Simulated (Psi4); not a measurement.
**PBE/def2-SVP (density fitting, sweep point 8) run of CH5GaO2 (SMILES [CH3][Ga]([OH])[OH])**

Aim: energy and forces of CH5GaO2. 

The results are computed with Psi4 1.11.

## 1. Starting point

The species is CH5GaO2 (9 atoms), typed as a singlet with charge 0. As SMILES, `[CH3][Ga]([OH])[OH]`. The shape is that of a PBE0-D4/def2-TZVP optimisation.

Bond lengths: C1–Ga2 1.941 Å, Ga2–O3 1.791 Å, Ga2–O4 1.791 Å, C1–H5 1.090 Å, C1–H6 1.091 Å, C1–H7 1.091 Å, O3–H8 0.959 Å, O4–H9 0.959 Å. Some angles: C1–Ga2–O3 121.3°, C1–Ga2–O4 121.2°, O3–Ga2–O4 117.5°, Ga2–C1–H5 110.5°, Ga2–C1–H6 109.9°, Ga2–C1–H7 110.2°, Ga2–O3–H8 115.4°, Ga2–O4–H9 115.3°, H5–C1–H6 108.9°, H5–C1–H7 109.4°.

## 2. Energy and gradient at PBE/def2-SVP (density fitting, sweep point 8)

Input file input.inp:

```
memory 1.6 GB

molecule {
  0 1
  C      0.139500     0.740600    -1.385600
  Ga    -0.022300    -0.180400     0.314900
  O      0.237900    -1.947500     0.443200
  O     -0.435700     0.706800     1.814800
  H      0.259800     0.024500    -2.197900
  H      1.005300     1.404900    -1.368100
  H     -0.746600     1.349900    -1.568800
  H      0.141200    -2.314500     1.323600
  H     -0.490700     0.169600     2.607000
  units angstrom
  symmetry c1
}

set {
  basis def2-SVP
  scf_type df
  level_shift 0.5
}

e, wfn = gradient("pbe", return_wfn=True)
print_variables()
```

The run is started by

```sh
$ psi4 -i input.inp -o input.out -n 1
```

input.out:

```text
Psi4 1.11 release

gradient() will perform analytic gradient computation.

   => Loading Basis Set <=

    Name: DEF2-SVP
    Role: ORBITAL
    Keyword: BASIS

         ---------------------------------------------------------
                                   SCF
                              RKS Reference
                        1 Threads,   1525 MiB Core
         ---------------------------------------------------------

  ==> Geometry <==

    Molecular point group: c1
    Full point group: C1

    Geometry (in Angstrom), charge = 0, multiplicity = 1:

[... 143 lines left out ...]
   @DF-RKS iter SAD: -2112.07283512939875   -2.11207e+03   0.00000e+00
[... 4 lines left out ...]
   @DF-RKS iter   5: -2115.56538127593194   -1.55850e-02   1.52542e-03 DIIS/ADIIS
[... 4 lines left out ...]
   @DF-RKS iter  10: -2115.57421835179366   -9.88980e-07   1.99930e-06 DIIS
[... 30 lines left out ...]
    Final Occupation by Irrep:
[... 12 lines left out ...]
    DFT Exchange-Correlation Energy =     -99.0519821489516090
[... 18 lines left out ...]
 Dipole Y            :         -1.5700290            1.4130302           -0.1569988
[... 135 lines left out ...]
  "SCF TOTAL ENERGY"            =>   -2115.574218367038
[... 5 lines left out ...]
  Array Variable Map:
  ----------------------------------------------------------------------------
  "CURRENT DIPOLE"              =>      -0.022289898959 ... 0.307291433978 1 by 3
  "CURRENT GRADIENT"            =>       0.000599376317 ... -0.011926007786 9 by 3
  "DFT TOTAL GRADIENT"          =>       0.000599376317 ... -0.011926007786 9 by 3
  "SCF DIPOLE"                  =>      -0.022289898959 ... 0.307291433978 1 by 3
  "SCF TOTAL ENERGIES"          =>   -2112.072835129399 ... -2115.574218367038 1 by 14
  "SCF TOTAL GRADIENT"          =>       0.000599376317 ... -0.011926007786 9 by 3

    Psi4 run time: 0:00:10.30
```

It took 12 s on 1 thread of Intel Xeon Platinum 8375C at 2.90GHz (Ice Lake), shared host; peak memory 0.66 GiB.

## 3. Outcome

At PBE/def2-SVP (density fitting, sweep point 8):

| quantity | value |
| --- | --- |
| total energy | -2115.57422 Eh |
| dipole moment | 0.88 D |
| HOMO energy | -6.48 eV |
| LUMO energy | -0.84 eV |
| HOMO–LUMO gap | 5.63 eV |
| largest force on an atom | 0.755 eV/Å |

The largest force is 0.75 eV/Å: the shape isn't a stationary point for this species at this level.
